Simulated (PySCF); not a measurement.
**C7H8 (SMILES C=C1C=CC=CC1) at 6 levels**

We compute a comparison of 6 runs (HF/STO-3G, HF/3-21G, B2PLYP/6-31G*, B3LYP/6-31G*, wB97M-V/6-31G*, SCS-MP2/6-31G*) of C7H8. Input form: a Python script.

Program for the calculation: PySCF 2.14.0.

## Step 1: The structure to begin with

The species is C7H8 (15 atoms), meant as a singlet with charge 0. As SMILES, `C=C1C=CC=CC1`. Geometry: relaxed at GFN2-xTB.

Bond lengths: C1–C2 1.336 Å, C2–C3 1.445 Å, C3–C4 1.342 Å, C4–C5 1.442 Å, C5–C6 1.333 Å, C2–C7 1.510 Å, C6–C7 1.493 Å, C1–H8 1.077 Å, C1–H9 1.076 Å, C3–H10 1.081 Å, C4–H11 1.080 Å, C5–H12 1.080 Å, C6–H13 1.081 Å, C7–H14 1.097 Å, C7–H15 1.097 Å. Some angles: C1–C2–C3 121.1°, C1–C2–C7 121.0°, C3–C2–C7 117.9°, C2–C3–C4 122.5°, C3–C4–C5 121.1°, C4–C5–C6 120.8°, C5–C6–C7 122.9°, C2–C7–C6 114.9°, C2–C1–H8 121.9°, C2–C1–H9 121.6°.

## Step 2: A single-point energy at HF/STO-3G (run 1)

File job.py:

```python
# C=C1C=CC=CC1
from pyscf import gto, scf

mol = gto.M(
    atom=[
    ('C', (0.276240, -1.842580, 1.314800)),
    ('C', (0.160140, -0.762480, 0.536690)),
    ('C', (1.302650, -0.222590, -0.164870)),
    ('C', (1.217320, 0.854170, -0.961850)),
    ('C', (-0.037820, 1.534650, -1.160640)),
    ('C', (-1.146040, 1.113390, -0.550800)),
    ('C', (-1.168720, -0.065690, 0.365360)),
    ('H', (-0.565190, -2.254860, 1.845840)),
    ('H', (1.218880, -2.345230, 1.444580)),
    ('H', (2.245120, -0.732960, -0.023650)),
    ('H', (2.088470, 1.232330, -1.476420)),
    ('H', (-0.054280, 2.392460, -1.817350)),
    ('H', (-2.091030, 1.619190, -0.693440)),
    ('H', (-1.534100, 0.263050, 1.346220)),
    ('H', (-1.911630, -0.782830, -0.004450)),
],
    basis='sto-3g',
    verbose=4,
    spin=0,
    max_memory=1860,
)

mf = scf.RHF(mol)
mf.conv_tol = 1e-10
mf.kernel()
if not mf.converged:
    mf = mf.newton().run(mf.mo_coeff, mf.mo_occ)

etot = mf.e_tot
print('E = %.10f Eh' % etot)
```

Run with:

```console
$ OMP_NUM_THREADS=1 python job.py
```

The log of the run:

```text
PySCF version 2.14.0

[... 71 lines left out ...]
converged SCF energy = -266.406602157451
E = -266.4066021575 Eh
```

Run time: 1.5 s. Hardware: 1 thread of Intel Xeon at 2.70GHz, shared host; peak memory 0.1 GiB.

## Step 3: The energy at HF/3-21G (run 2)

File input.xyz:

```xyz
15
C7H8
C      0.276240    -1.842580     1.314800
C      0.160140    -0.762480     0.536690
C      1.302650    -0.222590    -0.164870
C      1.217320     0.854170    -0.961850
C     -0.037820     1.534650    -1.160640
C     -1.146040     1.113390    -0.550800
C     -1.168720    -0.065690     0.365360
H     -0.565190    -2.254860     1.845840
H      1.218880    -2.345230     1.444580
H      2.245120    -0.732960    -0.023650
H      2.088470     1.232330    -1.476420
H     -0.054280     2.392460    -1.817350
H     -2.091030     1.619190    -0.693440
H     -1.534100     0.263050     1.346220
H     -1.911630    -0.782830    -0.004450
```

File input.py:

```python
from pyscf import gto

mol = gto.M(
    atom='input.xyz',
    charge=0,
    max_memory=1860,
    basis='3-21g',
    verbose=4,
)

calc0 = mol.RHF()
calc0.conv_tol = 1e-10
calc0.kernel()
if not calc0.converged:
    calc0 = calc0.newton().run(calc0.mo_coeff, calc0.mo_occ)

e_final = calc0.e_tot
print(f'total energy: {e_final:.8f} hartree')
```

Run with:

```console
$ OMP_NUM_THREADS=1 python input.py
```

The log of the run:

```text
PySCF version 2.14.0

[... 73 lines left out ...]
converged SCF energy = -268.179705198003
total energy: -268.17970520 hartree
```

Wall time 3.3 s (1 thread of Intel Xeon at 2.70GHz, shared host); peak memory 0.16 GiB.

Runs 3 to 4 aren't shown in full; the table further down has their settings and results.

## Step 4: A single-point energy at wB97M-V/6-31G(d) (spherical functions) (run 5)

Changes to job.py since step 2:

```diff
@@ -1,6 +1,6 @@
 # C=C1C=CC=CC1
-from pyscf import gto, scf
+from pyscf import gto, dft
 
-mol = gto.M(
-    atom=[
+system = gto.Mole()
+system.atom = [
     ('C', (0.276240, -1.842580, 1.314800)),
@@ -20,11 +20,14 @@
     ('H', (-1.911630, -0.782830, -0.004450)),
-],
-    basis='sto-3g',
-    verbose=4,
-    spin=0,
-    max_memory=1860,
-)
+]
+system.verbose = 3
+system.max_memory = 1860
+system.basis = '6-31g*'
+system.charge = 0
+system.build()
 
-mf = scf.RHF(mol)
+mf = dft.RKS(system)
+mf.xc = 'wb97m-v'
 mf.conv_tol = 1e-10
+mf.grids.level = 5
+mf.nlcgrids.level = 1
 mf.kernel()
@@ -33,3 +36,3 @@
 
-etot = mf.e_tot
-print('E = %.10f Eh' % etot)
+e_tot = mf.e_tot
+print('Final energy', e_tot)
```

Run with:

```console
$ OMP_NUM_THREADS=1 python job.py
```

The log of the run:

```text
converged SCF energy = -271.371800027203
Final energy -271.37180002720345
```

It took 5.3 min on 1 thread of Intel Xeon at 2.70GHz, shared host; peak memory 0.73 GiB.

## Step 5: A single-point energy at SCS-MP2/6-31G(d) (spherical functions) (run 6)

File run.py:

```python
from pyscf import gto, scf, mp

system = gto.Mole()
system.atom = '''
C      0.522018    -3.481972     2.484612
C      0.302621    -1.440878     1.014197
C      2.461652    -0.420634    -0.311559
C      2.300401     1.614147    -1.817633
C     -0.071469     2.900068    -2.193292
C     -2.165702     2.104002    -1.040861
C     -2.208561    -0.124136     0.690430
H     -1.068054    -4.261068     3.488132
H      2.303349    -4.431842     2.729861
H      4.242662    -1.385094    -0.044692
H      3.946636     2.328766    -2.790029
H     -0.102574     4.521094    -3.434294
H     -3.951474     3.059826    -1.310412
H     -2.899029     0.497092     2.543987
H     -3.612457    -1.479334    -0.008409
'''
system.verbose = 4
system.unit = 'bohr'
system.basis = '6-31g*'
system.charge = 0
system.max_memory = 1860
system.build()

mf = scf.RHF(system)
mf.conv_tol = 1e-10
mf.kernel()
if not mf.converged:
    mf = mf.newton().run(mf.mo_coeff, mf.mo_occ)

pt = mp.MP2(mf, frozen=7).run()
etot = mf.e_tot + 1.2 * pt.e_corr_os + pt.e_corr_ss / 3
print('Final energy', etot)
```

Run with:

```console
$ OMP_NUM_THREADS=1 python run.py
```

The log of the run:

```text
PySCF version 2.14.0

[... 73 lines left out ...]
converged SCF energy = -269.68145797784
[... 1 line left out ...]
******** <class 'pyscf.mp.mp2.RMP2'> ********
nocc = 18, nmo = 107
frozen orbitals 7
E(RMP2) = -270.554146448881  E_corr = -0.872688471040664
E(SCS-RMP2) = -270.53687152206  E_corr = -0.855413544220118
E_corr(same-spin) = -0.221322255033091
E_corr(oppo-spin) = -0.651366216007573
Final energy -270.53687152206027
```

Wall time 5.7 s (1 thread of Intel Xeon at 2.70GHz, shared host); peak memory 0.38 GiB.

## Step 6: Overview of the runs

| run | level | frozen core orbitals | integration grid | nlc grid | energy (Eh) | dipole moment (D) of the reference | HOMO energy (eV) | LUMO energy (eV) | wall time |
| --- | --- | --- | --- | --- | --- | --- | --- | --- | --- |
| 1 | HF/STO-3G | – | – | – | -266.406602 | 0.39 | -5.88 | 5.71 | 1.5 s |
| 2 | HF/3-21G | – | – | – | -268.179705 | 0.52 | -7.48 | 2.64 | 3.3 s |
| 3 | B2PLYP/6-31G* (spherical functions) | 7 | 5 | – | -271.175881 | 0.50 | -6.13 | 0.44 | 46 s |
| 4 | B3LYP/6-31G* (spherical functions) | – | 5 | – | -271.503288 | 0.53 | -5.23 | -1.10 | 43 s |
| 5 | wB97M-V/6-31G* (spherical functions) | – | 5 | 1 | -271.371800 | 0.51 | -7.48 | 1.13 | 5.3 min |
| 6 | SCS-MP2/6-31G* (spherical functions) | 7 | – | – | -270.536872 | 0.50 | -7.41 | 2.71 | 5.7 s |

## Step 7: Summary of results

| quantity | value |
| --- | --- |
| run 6: total energy | -270.53687 Eh |
| run 6: dipole moment (Hartree–Fock density) | 0.50 D |
| run 6: HOMO energy (Hartree–Fock orbitals) | -7.41 eV |
| run 6: LUMO energy (Hartree–Fock orbitals) | 2.71 eV |
| run 6: HOMO–LUMO gap (Hartree–Fock orbitals) | 10.11 eV |
| run 6: correlation energy (7 core orbitals frozen) | -855.4 mEh |

**Reading.** Among the runs that give it from their own density at one geometry, the dipole moment runs from 0.39 D (HF/STO-3G) to 0.53 D (B3LYP/6-31G*). The two ends differ in method and basis. Among the like runs compared (one geometry, species and surroundings), the HOMO–LUMO gap runs from 4.13 eV (B3LYP/6-31G*) to 11.60 eV (HF/STO-3G). Totals of different functionals can't be ranked against each other. In run 1 the basis is minimal, so dipoles, gaps and forces are rough. All runs together took 7 min, the longest 5.3 min.
